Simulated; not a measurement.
# CHBClN: molecular dynamics, part 2 of 2

Purpose: to follow the molecule's vibrations and see whether its bonds hold. The start is relaxed first. Runs: 150 steps of 0.5 fs at constant energy, with velocities drawn for 100 K; 150 steps of 1 fs at constant energy, with velocities drawn for 1500 K. SMILES of the start: N#CBCl.

UKS revPBE-D4/def2-SVP. The steps go on from the part before.

### Step 7. Run 2

150 steps of 1 fs at constant energy, with velocities drawn for 1500 K, from the relaxed start. H is given a mass of 3.016 u.

input.yaml

```yaml
crystal:
  periodic: [false, false, false]
  atoms:
    - { symbol: "N", position_ang: [1.065744, -1.436311, 1.235826] }
    - { symbol: C, position_ang: [0.518266, -0.634882, 0.569348] }
    - { symbol: B, position_ang: [-0.17695, 0.434134, -0.295126] }
    - { symbol: Cl, position_ang: [-1.614271, 0.002531, -1.189207] }
    - { symbol: H, position_ang: [0.257211, 1.560928, -0.362241] }
magnetization:
  spin_polarized: true
basis:
  gaussian: { orbitals: def2-SVP }
hamiltonian:
  xc: revpbe
  dispersion: d4
md:
  timestep: 1.0
  n_steps: 150
  ensemble: nve
  temperature: 1500.0
  initial_velocities: maxwell_boltzmann
  seed: 969112
  masses: [{ species: H, mass: 3.016 }]
```

The run is started by

```console
dft run input.yaml --threads 1 --pin off --max-ram 2048MiB --backend cpu --events-out ev --progress --plain --runs-dir out
```

The program printed, shortened:

```text
Warning: RAYON_NUM_THREADS=1 ignored (pool sized by the plan → 1); use --threads N
[...]
Functional definition: revPBE
[...]
737 factors; their error is unknown
[...]
mean field -15733.02451754 eV, -578.1779867926 hartree, gradient 8.7e-6 eV, S^2 0.000000; 0 other end points of the search recorded, 0 dependent functions left out
[...]
reference -15733.02454751 eV, -578.1779878941 hartree; 18, 18 occupied and 47, 47 virtual orbitals, 737 factors
md step     0: t =     0.00 fs  T =  1500.0 K  F+E_penalty+E_count = -15733.30555575 eV  E_kin = 0.581670 eV  conserved = -15732.72388575 eV  (30 SCF iters)
[...]
md step    19: t =    19.00 fs  T =   373.4 K  F+E_penalty+E_count = -15732.85988881 eV  E_kin = 0.144789 eV  conserved = -15732.71509939 eV  (34 SCF iters, 5 dispersion substeps)
[...]
md step    38: t =    38.00 fs  T =   966.9 K  F+E_penalty+E_count = -15733.09501600 eV  E_kin = 0.374946 eV  conserved = -15732.72007022 eV  (31 SCF iters, 3 dispersion substeps)
[...]
md step    57: t =    57.00 fs  T =   280.4 K  F+E_penalty+E_count = -15732.81957000 eV  E_kin = 0.108741 eV  conserved = -15732.71082893 eV  (30 SCF iters, 3 dispersion substeps)
[...]
md step    74: t =    74.00 fs  T =  1197.4 K  F+E_penalty+E_count = -15733.18632226 eV  E_kin = 0.464343 eV  conserved = -15732.72197917 eV  (32 SCF iters, 5 dispersion substeps)
md step    75: t =    75.00 fs  T =  1197.2 K  F+E_penalty+E_count = -15733.18553258 eV  E_kin = 0.464266 eV  conserved = -15732.72126637 eV  (33 SCF iters, 5 dispersion substeps)
```

### Step 8. The log goes on: dynamics from the start

Output, continued, shortened:

```text
md step    76: t =    76.00 fs  T =  1055.6 K  F+E_penalty+E_count = -15733.12771367 eV  E_kin = 0.409349 eV  conserved = -15732.71836452 eV  (33 SCF iters, 5 dispersion substeps)
[...]
md step    94: t =    94.00 fs  T =   288.5 K  F+E_penalty+E_count = -15732.82696454 eV  E_kin = 0.111881 eV  conserved = -15732.71508352 eV  (35 SCF iters, 5 dispersion substeps)
[...]
md step   112: t =   112.00 fs  T =  1211.7 K  F+E_penalty+E_count = -15733.19007513 eV  E_kin = 0.469874 eV  conserved = -15732.72020082 eV  (33 SCF iters, 3 dispersion substeps)
[...]
md step   130: t =   130.00 fs  T =   584.0 K  F+E_penalty+E_count = -15732.94428949 eV  E_kin = 0.226447 eV  conserved = -15732.71784250 eV  (31 SCF iters, 5 dispersion substeps)
[...]
md step   148: t =   148.00 fs  T =   673.0 K  F+E_penalty+E_count = -15732.97759071 eV  E_kin = 0.260966 eV  conserved = -15732.71662505 eV  (32 SCF iters, 5 dispersion substeps)
[...]
md step   149: t =   149.00 fs  T =   901.2 K  F+E_penalty+E_count = -15733.07045474 eV  E_kin = 0.349481 eV  conserved = -15732.72097375 eV  (33 SCF iters, 5 dispersion substeps)
[...]
md step   150: t =   150.00 fs  T =  1020.0 K  F+E_penalty+E_count = -15733.11723245 eV  E_kin = 0.395541 eV  conserved = -15732.72169154 eV  (31 SCF iters, 5 dispersion substeps)
Total energy: -15733.11726292 eV, -578.1813951225 hartree
Atom 0 at     1.151411    -1.402298     1.195399 Å, force    -0.206037    -0.028872     0.261883 eV/Å
Atom 1 at     0.417987    -0.647539     0.664850 Å, force     0.685495    -0.545315    -0.237642 eV/Å
Atom 2 at    -0.184483     0.345116    -0.317201 Å, force     0.513716     2.341543     0.722423 eV/Å
Atom 3 at    -1.617182     0.021939    -1.203041 Å, force    -0.485426    -0.250953    -0.495280 eV/Å
Atom 4 at     0.319917     1.544311    -0.313098 Å, force    -0.507748    -1.516402    -0.251384 eV/Å
Dipole moment:    -0.267058     0.270461    -0.269682 e Å
```

It took 9 min on 1 thread of an x86-64 CPU, shared host; peak memory 0.23 GiB.

### Step 9. What the atoms did

One step in 8; energies are changes from step 0:

| time (fs) | T (K) | potential energy change (meV/atom) | total energy change (meV/atom) |
| --- | --- | --- | --- |
| 0.0 | 1500 | 0.0 | 0.00 |
| 8.0 | 989 | 40.2 | 0.55 |
| 16.0 | 587 | 72.0 | 1.15 |
| 24.0 | 765 | 57.6 | 0.54 |
| 32.0 | 983 | 41.0 | 0.95 |
| 40.0 | 975 | 41.4 | 0.64 |
| 48.0 | 519 | 77.8 | 1.77 |
| 56.0 | 315 | 94.4 | 2.45 |
| 64.0 | 437 | 84.5 | 2.11 |
| 72.0 | 837 | 53.2 | 1.79 |
| 80.0 | 893 | 48.7 | 1.60 |
| 88.0 | 448 | 83.2 | 1.60 |
| 96.0 | 311 | 93.9 | 1.65 |
| 104.0 | 883 | 48.5 | 0.67 |
| 112.0 | 1212 | 23.1 | 0.74 |
| 120.0 | 1045 | 35.6 | 0.33 |
| 128.0 | 748 | 58.9 | 0.59 |
| 136.0 | 898 | 47.2 | 0.56 |
| 144.0 | 1064 | 34.1 | 0.22 |
| 150.0 | 1020 | 37.7 | 0.44 |

time (fs), T (K) and a bar:
```
      0.0       1500 ##############################
      7.0        886 ##############
     13.0        648 ########
     20.0        472 ###
     26.0        346 
     33.0        789 ############
     39.0       1051 ##################
     46.0        855 #############
     52.0        931 ###############
     59.0        843 #############
     65.0        480 ###
     72.0        837 #############
     78.0        759 ###########
     85.0        706 #########
     91.0        752 ###########
     98.0        584 ######
    104.0        883 ##############
    111.0        936 ###############
    117.0        579 ######
    124.0        499 ####
    130.0        584 ######
    137.0        626 #######
    143.0       1149 #####################
    150.0       1020 ##################
```

Maxima of the velocity power spectrum (cm⁻¹, relative height; resolution about 440 cm⁻¹): 440 (100), 1670 (52), 2220 (98).

### Step 10. Snapshots as a file

Positions (Å) and forces (eV/Å):

```xyz
5
time_fs=19.0 T=373 dE=0.4457
N     1.079   -1.532    1.190   -2.180    5.045   -2.162
C     0.571   -0.511    0.691    1.606   -5.414    2.168
B    -0.202    0.452   -0.224   -0.515   -0.787   -0.974
Cl   -1.630    0.002   -1.216    0.604   -0.092    0.917
H     0.266    1.458   -0.569    0.485    1.247    0.051
5
time_fs=38.0 T=967 dE=0.2105
N     1.084   -1.472    1.141   -1.250    1.561   -0.385
C     0.426   -0.569    0.709    1.285   -1.129   -0.460
B    -0.143    0.468   -0.342   -1.026   -2.222    1.398
Cl   -1.605   -0.012   -1.177    0.154    0.106   -0.138
H     0.313    1.506   -0.450    0.836    1.684   -0.415
5
time_fs=56.0 T=315 dE=0.4718
N     1.037   -1.368    1.151    4.135   -5.178    4.124
C     0.392   -0.667    0.561   -3.269    5.355   -3.587
B    -0.146    0.486   -0.297   -1.526   -3.112    0.205
Cl   -1.581   -0.021   -1.149   -0.387    0.519   -0.433
H     0.393    1.460   -0.401    1.046    2.416   -0.310
5
time_fs=75.0 T=1197 dE=0.1200
N     1.040   -1.437    1.272   -0.425    0.686   -0.922
C     0.558   -0.665    0.507   -0.082    0.262    0.662
B    -0.175    0.487   -0.307   -0.038   -2.724    0.157
Cl   -1.621   -0.001   -1.174    0.079    0.261    0.143
H     0.296    1.531   -0.420    0.466    1.515   -0.039
5
time_fs=94.0 T=289 dE=0.4786
N     1.030   -1.480    1.325   -1.281    4.398   -3.636
C     0.688   -0.582    0.536    0.993   -5.125    3.365
B    -0.114    0.356   -0.366   -1.208    0.217    0.097
Cl   -1.661    0.030   -1.195    0.815   -0.533    0.282
H     0.072    1.508   -0.323    0.681    1.044   -0.109
5
time_fs=112.0 T=1212 dE=0.1155
N     1.062   -1.416    1.318   -1.102    1.951   -2.409
C     0.597   -0.674    0.482    0.925   -2.124    2.579
B    -0.175    0.392   -0.306    0.334    0.989   -0.336
Cl   -1.641    0.020   -1.193    0.202   -0.050    0.168
H     0.265    1.564   -0.309   -0.359   -0.767   -0.003
5
time_fs=131.0 T=451 dE=0.4174
N     1.093   -1.325    1.226    4.196   -4.238    4.604
C     0.427   -0.764    0.518   -3.723    4.859   -4.218
B    -0.199    0.419   -0.275    1.179    0.335    0.014
Cl   -1.601    0.008   -1.178   -0.765    0.291   -0.504
H     0.411    1.552   -0.321   -0.887   -1.247    0.104
5
time_fs=150.0 T=1020 dE=0.1883
N     1.151   -1.402    1.195   -0.206   -0.029    0.262
C     0.418   -0.647    0.665    0.685   -0.545   -0.238
B    -0.184    0.345   -0.317    0.514    2.341    0.722
Cl   -1.617    0.022   -1.203   -0.485   -0.251   -0.495
H     0.320    1.544   -0.313   -0.508   -1.516   -0.251
```

On run 2: The temperature starts at 1500 K and averages 746 K in the second half, where it ranges from 249 to 1377 K; a mean near half the start is what vibrations about a minimum give, since they share energy equally between motion and strain. The total energy strays from its start by at most 2.61 meV/atom, 4.5 % of the mean kinetic energy, fair for a step of 1 fs. The bonding pattern survives the run.

### Step 11. Summary of results

This closing draws on all 2 parts.

| quantity | value |
| --- | --- |
| relaxation of the start | 6 moves, 0.107 eV lower |
| run 1: length | 150 steps of 0.5 fs |
| run 1: temperature, first and last step | 100 and 51 K |
| run 1: temperature, second half | mean 50 K, from 3 to 84 K |
| run 1: potential energy, second half | +4 meV/atom from this run's first step |
| run 1: largest change of the total energy | 0.03 meV/atom |
| run 1: bonds formed or broken | 0 |
| run 2: length | 150 steps of 1 fs |
| run 2: temperature, first and last step | 1500 and 1020 K |
| run 2: temperature, second half | mean 746 K, from 249 to 1377 K |
| run 2: potential energy, second half | +60 meV/atom from this run's first step |
| run 2: largest change of the total energy | 2.61 meV/atom |
| run 2: bonds formed or broken | 0 |

What this shows: Mean temperatures of the second halves: 50 K, 746 K. No bond formed or broke in any run. Averages from a run of 150 fs with 5 atoms are rough.
